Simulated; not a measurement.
# TcO3(NH2) (TcH₂NO₃): an energy map over bond length Tc1–O2 and bond length Tc1–O4

How does the energy of TcO3(NH2) (H₂NO₃Tc) change over two coordinates at once? A grid of runs gives the map.

Method: RKS PBE0-D4/def2-TZVP; program: unnamed code.

### Step 1. The system as given

7 atoms, charge 0, spin multiplicity 1.

Atoms are counted from 1 here; the program's logs count them from 0.

Bond lengths: Tc1–O2 1.697 Å, Tc1–O3 1.693 Å, Tc1–O4 1.693 Å, Tc1–N5 1.908 Å, N5–H6 1.025 Å, N5–H7 1.025 Å. Angles: O2–Tc1–O3 109.5°, O2–Tc1–O4 108.9°, O2–Tc1–N5 110.9°, O3–Tc1–O4 113.2°, O3–Tc1–N5 106.9°, O4–Tc1–N5 107.4°, Tc1–N5–H6 122.3°, Tc1–N5–H7 122.6°, H6–N5–H7 113.0°.

Coordinates:

```csv
atom,x (Å),y (Å),z (Å)
Tc1,0.3524,0.6173,0.2287
O2,0.3419,0.6250,1.9256
O3,1.9500,0.5509,-0.3268
O4,-0.4911,1.9751,-0.3303
N5,-0.5371,-0.9283,-0.4512
H6,-0.0578,-1.8256,-0.5768
H7,-1.5583,-1.0144,-0.4691
```

This geometry comes from a loose relaxation at PBE in a small basis, which is not shown.

### Step 2. The minimum at this level

input.yaml reads:

```yaml
crystal:
  periodic: [false, false, false]
  atoms:
    - { symbol: Tc, position_ang: [0.352397, 0.617301, 0.228723] }
    - { symbol: O, position_ang: [0.341915, 0.625017, 1.925559] }
    - { symbol: O, position_ang: [1.950033, 0.550884, -0.326821] }
    - { symbol: O, position_ang: [-0.49112, 1.975084, -0.330297] }
    - { symbol: "N", position_ang: [-0.537133, -0.928251, -0.451218] }
    - { symbol: H, position_ang: [-0.057826, -1.82562, -0.576804] }
    - { symbol: H, position_ang: [-1.558267, -1.014404, -0.469142] }
basis:
  gaussian: { orbitals: def2-TZVP }
hamiltonian:
  xc: pbe0
  dispersion: d4
output:
  forces: true
relax:
  f_tol: 0.003
  max_steps: 120
```

Launch:

```sh
$ dft run input.yaml --threads 1 --pin off --max-ram 2560MiB --backend cpu --events-out ev --progress --plain --runs-dir out
```

Standard output, shortened:

```text
Warning: RAYON_NUM_THREADS=1 ignored (pool sized by the plan → 1); use --threads N
[...]
Functional definition: PBE0
[...]
1070 factors; their error is unknown
[...]
mean field -9859.19261923 eV, -362.3186459560 hartree, gradient 5.4e-5 eV, S^2 0.000000; 0 other end points of the search recorded, 0 dependent functions left out
[...]
reference -9859.19265857 eV, -362.3186474016 hartree; 24, 24 occupied and 152, 152 virtual orbitals, 1070 factors
relax step   1: F+E_penalty+E_count = -9859.36452172 eV  Δ(F+E_penalty+E_count) = +0.000e0 eV  max|allowed force component| = 1.568e0 eV/Å  Δτ_max = 0.0000 Å  (33 SCF iters, accepted)
[...]
relax step   7: F+E_penalty+E_count = -9859.44514420 eV  Δ(F+E_penalty+E_count) = -3.657e-5 eV  max|allowed force component| = 1.444e-2 eV/Å  Δτ_max = 0.0250 Å  (37 SCF iters, accepted)
[...]
relax step   8: F+E_penalty+E_count = -9859.44515125 eV  Δ(F+E_penalty+E_count) = -7.052e-6 eV  max|allowed force component| = 2.714e-3 eV/Å  Δτ_max = 0.0031 Å  (39 SCF iters, accepted)
1070 factors; their error is unknown
mean field -9859.27076256 eV, -362.3215176703 hartree, gradient 3.7e-5 eV, S^2 0.000000; 1 other end points of the search recorded, 0 dependent functions left out
[...]
reference -9859.27080165 eV, -362.3215191067 hartree; 24, 24 occupied and 152, 152 virtual orbitals, 1070 factors
Total energy: -9859.44519034 eV, -362.3279277729 hartree
Atom 0 at     0.350886     0.612320     0.227919 Å, force     0.001875     0.000988     0.001069 eV/Å
Atom 1 at     0.353027     0.598452     1.897633 Å, force    -0.000037     0.000491    -0.001381 eV/Å
Atom 2 at     1.919722     0.560619    -0.332962 Å, force    -0.001659    -0.000011     0.000361 eV/Å
Atom 3 at    -0.495185     1.940774    -0.317887 Å, force     0.000245    -0.001101     0.000433 eV/Å
Atom 4 at    -0.527166    -0.917649    -0.461555 Å, force     0.000297    -0.002251     0.000344 eV/Å
Atom 5 at    -0.067809    -1.814510    -0.513520 Å, force    -0.002654     0.002714    -0.000246 eV/Å
Atom 6 at    -1.533476    -0.979995    -0.499628 Å, force     0.001932    -0.000830    -0.000580 eV/Å
Dipole moment:    -0.379865    -0.663614    -0.216919 e Å
```

Wall time 75 s (1 thread of Arm Neoverse V1, shared host); peak memory 0.36 GiB.

The steps of the relaxation:

| step | energy from step 1 (eV) | largest force component (eV/Å) |
| --- | --- | --- |
| 1 | 0.0000 | 1.5676 |
| 2 | -0.0789 | 0.2727 |
| 3 | -0.0804 | 0.0610 |
| 4 | -0.0805 | 0.0089 |
| 5 | -0.0805 | 0.0109 |
| 6 | -0.0806 | 0.0017 |
| 7 | -0.0806 | 0.0144 |
| 8 | -0.0806 | 0.0027 |

Bond lengths before and after, largest changes first:

| bond | before (Å) | after (Å) | change (Å) |
| --- | --- | --- | --- |
| Tc1–O2 | 1.697 | 1.670 | -0.027 |
| Tc1–O4 | 1.693 | 1.667 | -0.027 |
| Tc1–O3 | 1.693 | 1.667 | -0.026 |
| N5–H6 | 1.025 | 1.009 | -0.016 |
| N5–H7 | 1.025 | 1.009 | -0.016 |
| Tc1–N5 | 1.908 | 1.894 | -0.015 |

### Step 3. Plan of the scan

- bond length Tc1–O2: 9 values from 1.469 to 2.087 Å
- bond length Tc1–O4: 9 values from 1.467 to 2.084 Å

Nothing else is relaxed (all other coordinates rigid). Energies count from the relaxed molecule at the same level. Points are written as (first, second).

Of the runs on the grid, 3 are shown in the steps below; the others differ only in the two coordinates.

### Step 4. The run at (1.778 Å, 1.852 Å)

input.yaml reads:

```yaml
crystal:
  periodic: [false, false, false]
  atoms:
    - { symbol: Tc, position_ang: [0.350886, 0.61232, 0.227919] }
    - { symbol: O, position_ang: [0.353166, 0.597553, 2.005856] }
    - { symbol: O, position_ang: [1.919722, 0.560619, -0.332962] }
    - { symbol: O, position_ang: [-0.589141, 2.088298, -0.378498] }
    - { symbol: "N", position_ang: [-0.527166, -0.917649, -0.461555] }
    - { symbol: H, position_ang: [-0.067809, -1.81451, -0.51352] }
    - { symbol: H, position_ang: [-1.533476, -0.979995, -0.499628] }
basis:
  gaussian: { orbitals: def2-TZVP }
hamiltonian:
  xc: pbe0
  dispersion: d4
output:
  forces: true
```

Launch:

```sh
$ dft run input.yaml --threads 1 --pin off --max-ram 2560MiB --backend cpu --events-out ev --progress --plain --runs-dir out
```

Standard output, shortened:

```text
Warning: RAYON_NUM_THREADS=1 ignored (pool sized by the plan → 1); use --threads N
[...]
[... 1 set-up line as earlier in the session ...]
[...]
1070 factors; their error is unknown
[...]
mean field -9858.27677009 eV, -362.2849891210 hartree, gradient 1.9e-5 eV, S^2 0.000000; 0 other end points of the search recorded, 0 dependent functions left out
[...]
reference -9858.27681085 eV, -362.2849906186 hartree; 24, 24 occupied and 152, 152 virtual orbitals, 1070 factors
Total energy: -9858.44542529 eV, -362.2911870851 hartree
Atom 0 at     0.350886     0.612320     0.227919 Å, force    -2.653741     4.895378     2.234787 eV/Å
Atom 1 at     0.353166     0.597553     2.005856 Å, force    -0.000765    -0.023740    -4.822907 eV/Å
Atom 2 at     1.919722     0.560619    -0.332962 Å, force    -0.842978    -0.041448     0.319390 eV/Å
Atom 3 at    -0.589141     2.088298    -0.378498 Å, force     3.254749    -5.207500     2.084038 eV/Å
Atom 4 at    -0.527166    -0.917649    -0.461555 Å, force     0.257819     0.357352     0.197826 eV/Å
Atom 5 at    -0.067809    -1.814510    -0.513520 Å, force     0.047284    -0.028037    -0.035342 eV/Å
Atom 6 at    -1.533476    -0.979995    -0.499628 Å, force    -0.062368     0.047995     0.022207 eV/Å
Dipole moment:    -0.270507    -0.844832    -0.287511 e Å
```

Wall time 8.6 s (1 thread of Arm Neoverse V1, shared host); peak memory 0.35 GiB.

On the map this point reads 1.00 eV.

### Step 5. Point (1.701 Å, 1.698 Å)

input.yaml: that of step 4 with these lines changed.

```diff
@@ -4,5 +4,5 @@
     - { symbol: Tc, position_ang: [0.350886, 0.61232, 0.227919] }
-    - { symbol: O, position_ang: [0.353166, 0.597553, 2.005856] }
+    - { symbol: O, position_ang: [0.353067, 0.598193, 1.928859] }
     - { symbol: O, position_ang: [1.919722, 0.560619, -0.332962] }
-    - { symbol: O, position_ang: [-0.589141, 2.088298, -0.378498] }
+    - { symbol: O, position_ang: [-0.510975, 1.965566, -0.328073] }
     - { symbol: "N", position_ang: [-0.527166, -0.917649, -0.461555] }
```

Launch:

```sh
$ dft run input.yaml --threads 1 --pin off --max-ram 2560MiB --backend cpu --events-out ev --progress --plain --runs-dir out
```

Standard output, shortened:

```text
Warning: RAYON_NUM_THREADS=1 ignored (pool sized by the plan → 1); use --threads N
[...]
[... 1 set-up line as earlier in the session ...]
[...]
1070 factors; their error is unknown
[...]
mean field -9859.21856210 eV, -362.3195993388 hartree, gradient 3.5e-5 eV, S^2 0.000000; 0 other end points of the search recorded, 0 dependent functions left out
[...]
reference -9859.21860136 eV, -362.3196007814 hartree; 24, 24 occupied and 152, 152 virtual orbitals, 1070 factors
Total energy: -9859.39167233 eV, -362.3259610223 hartree
Atom 0 at     0.350886     0.612320     0.227919 Å, force    -0.699858     1.267777     1.011845 eV/Å
Atom 1 at     0.353067     0.598193     1.928859 Å, force     0.001794    -0.005834    -1.662843 eV/Å
Atom 2 at     1.919722     0.560619    -0.332962 Å, force    -0.205680    -0.009722     0.073949 eV/Å
Atom 3 at    -0.510975     1.965566    -0.328073 Å, force     0.842556    -1.344557     0.532982 eV/Å
Atom 4 at    -0.527166    -0.917649    -0.461555 Å, force     0.063293     0.085013     0.047108 eV/Å
Atom 5 at    -0.067809    -1.814510    -0.513520 Å, force     0.009538    -0.003929    -0.006604 eV/Å
Atom 6 at    -1.533476    -0.979995    -0.499628 Å, force    -0.011643     0.011254     0.003563 eV/Å
Dipole moment:    -0.359615    -0.698148    -0.247598 e Å
```

Run time: 8.4 s. Hardware: 1 thread of Arm Neoverse V1, shared host; peak memory 0.35 GiB.

That is 0.05 eV from the zero.

### Step 6. Point (1.933 Å, 1.621 Å)

input.yaml: that of step 5 with these lines changed.

```diff
@@ -4,5 +4,5 @@
     - { symbol: Tc, position_ang: [0.350886, 0.61232, 0.227919] }
-    - { symbol: O, position_ang: [0.353067, 0.598193, 1.928859] }
+    - { symbol: O, position_ang: [0.353365, 0.596266, 2.160851] }
     - { symbol: O, position_ang: [1.919722, 0.560619, -0.332962] }
-    - { symbol: O, position_ang: [-0.510975, 1.965566, -0.328073] }
+    - { symbol: O, position_ang: [-0.471891, 1.9042, -0.30286] }
     - { symbol: "N", position_ang: [-0.527166, -0.917649, -0.461555] }
```

Launch:

```sh
$ dft run input.yaml --threads 1 --pin off --max-ram 2560MiB --backend cpu --events-out ev --progress --plain --runs-dir out
```

Standard output, shortened:

```text
Warning: RAYON_NUM_THREADS=1 ignored (pool sized by the plan → 1); use --threads N
[...]
[... 1 set-up line as earlier in the session ...]
[...]
1070 factors; their error is unknown
[...]
mean field -9858.03201922 eV, -362.2759946923 hartree, gradient 3.5e-5 eV, S^2 0.000000; 0 other end points of the search recorded, 0 dependent functions left out
[...]
reference -9858.03206215 eV, -362.2759962699 hartree; 24, 24 occupied and 152, 152 virtual orbitals, 1070 factors
Total energy: -9858.20237321 eV, -362.2822550858 hartree
Atom 0 at     0.350886     0.612320     0.227919 Å, force     1.428104    -1.990982     7.644501 eV/Å
Atom 1 at     0.353365     0.596266     2.160851 Å, force    -0.045553     0.037897    -7.176438 eV/Å
Atom 2 at     1.919722     0.560619    -0.332962 Å, force    -0.457397     0.038092     0.107943 eV/Å
Atom 3 at    -0.471891     1.904200    -0.302860 Å, force    -1.049885     1.675330    -0.708995 eV/Å
Atom 4 at    -0.527166    -0.917649    -0.461555 Å, force     0.123197     0.243641     0.163845 eV/Å
Atom 5 at    -0.067809    -1.814510    -0.513520 Å, force     0.036146    -0.019129    -0.006813 eV/Å
Atom 6 at    -1.533476    -0.979995    -0.499628 Å, force    -0.034613     0.015152    -0.024043 eV/Å
Dipole moment:    -0.423036    -0.631575    -0.569686 e Å
```

Run time: 8 s. Hardware: 1 thread of Arm Neoverse V1, shared host; peak memory 0.35 GiB.

That is 1.24 eV from the zero.

### Step 7. All points together

81 points were computed. Energies in eV, from the relaxed molecule at the same level:

| bond length Tc1–O4 (Å) ↓, bond length Tc1–O2 (Å) → | 1.469 | 1.547 | 1.624 | 1.701 | 1.778 | 1.856 | 1.933 | 2.010 | 2.087 |
| --- | --- | --- | --- | --- | --- | --- | --- | --- | --- |
| 2.084 | 3.75 | 2.79 | 2.43 | 2.46 | 2.76 | 3.23 | 3.79 | 4.39 | 5.02 |
| 2.007 | 3.17 | 2.20 | 1.83 | 1.85 | 2.14 | 2.61 | 3.16 | 3.77 | 4.39 |
| 1.929 | 2.62 | 1.63 | 1.24 | 1.26 | 1.54 | 2.00 | 2.55 | 3.15 | 3.77 |
| 1.852 | 2.13 | 1.12 | 0.72 | 0.73 | 1.00 | 1.45 | 2.00 | 2.59 | 3.21 |
| 1.775 | 1.76 | 0.73 | 0.31 | 0.30 | 0.56 | 1.00 | 1.54 | 2.13 | 2.74 |
| 1.698 | 1.57 | 0.52 | 0.08 | 0.05 | 0.30 | 0.73 | 1.26 | 1.84 | 2.45 |
| 1.621 | 1.68 | 0.60 | 0.13 | 0.08 | 0.31 | 0.73 | 1.24 | 1.82 | 2.41 |
| 1.544 | 2.22 | 1.10 | 0.60 | 0.53 | 0.74 | 1.13 | 1.63 | 2.20 | 2.78 |
| 1.467 | 3.38 | 2.21 | 1.68 | 1.58 | 1.76 | 2.13 | 2.61 | 3.16 | 3.73 |

The dipole moment (D) at each point:

```csv
"bond length Tc1–O4 (Å) ↓, bond length Tc1–O2 (Å) →",1.469,1.547,1.624,1.701,1.778,1.856,1.933,2.010,2.087
2.084,4.94,4.87,4.87,4.92,5.01,5.13,5.27,5.41,5.55
2.007,4.72,4.66,4.67,4.73,4.84,4.98,5.13,5.29,5.44
1.929,4.47,4.42,4.45,4.53,4.66,4.82,4.99,5.16,5.33
1.852,4.21,4.18,4.22,4.33,4.48,4.66,4.85,5.04,5.23
1.775,3.95,3.93,4.00,4.13,4.31,4.51,4.72,4.93,5.14
1.698,3.70,3.70,3.79,3.96,4.16,4.39,4.62,4.85,5.08
1.621,3.49,3.51,3.63,3.82,4.05,4.31,4.56,4.81,5.05
1.544,3.33,3.38,3.53,3.75,4.00,4.28,4.56,4.83,5.08
1.467,3.27,3.34,3.52,3.76,4.04,4.33,4.62,4.90,5.17
```

On the same grid, largest force on an atom (eV/Å):

| bond length Tc1–O4 (Å) ↓, bond length Tc1–O2 (Å) → | 1.469 | 1.547 | 1.624 | 1.701 | 1.778 | 1.856 | 1.933 | 2.010 | 2.087 |
| --- | --- | --- | --- | --- | --- | --- | --- | --- | --- |
| 2.084 | 21.1 | 13.0 | 8.4 | 7.9 | 8.0 | 8.0 | 8.1 | 8.1 | 8.1 |
| 2.007 | 21.2 | 13.1 | 8.5 | 7.8 | 7.9 | 8.0 | 8.0 | 8.1 | 8.1 |
| 1.929 | 21.1 | 12.8 | 8.2 | 7.4 | 7.5 | 7.6 | 7.6 | 8.0 | 8.1 |
| 1.852 | 20.7 | 12.2 | 7.3 | 6.3 | 6.5 | 6.7 | 7.5 | 7.9 | 8.0 |
| 1.775 | 19.8 | 11.1 | 5.8 | 4.6 | 4.9 | 6.5 | 7.4 | 7.9 | 8.0 |
| 1.698 | 18.7 | 9.6 | 3.5 | 1.8 | 4.5 | 6.3 | 7.3 | 7.8 | 7.9 |
| 1.621 | 18.9 | 9.5 | 3.2 | 3.5 | 5.7 | 7.2 | 8.0 | 8.3 | 8.3 |
| 1.544 | 19.4 | 10.9 | 9.6 | 9.7 | 11.2 | 12.2 | 12.8 | 13.0 | 12.9 |
| 1.467 | 22.1 | 19.5 | 19.0 | 18.9 | 20.0 | 20.8 | 21.1 | 21.2 | 21.1 |

### Step 8. Results

| quantity | value |
| --- | --- |
| lowest point | (1.701 Å, 1.698 Å), 0.05 eV |
| highest computed point | (2.087 Å, 2.084 Å), 4.97 eV above the lowest |
| dipole moment (D) | 3.27 at (1.469 Å, 1.467 Å) to 5.55 at (2.087 Å, 2.084 Å); 3.96 at the lowest point |
| largest force on an atom (eV/Å) | 1.8 at (1.701 Å, 1.698 Å) to 22.1 at (1.469 Å, 1.467 Å); 1.8 at the lowest point |
| time for the whole task | 13 min on 1 thread, shared host |

In words: The lowest computed point is at (1.701 Å, 1.698 Å), 0.05 eV from the relaxed molecule at the same level. It is the only kind of minimum in the scanned range. The highest computed point, (2.087 Å, 2.084 Å), lies 4.97 eV above the lowest. Round the minimum the two coordinates are nearly uncoupled.
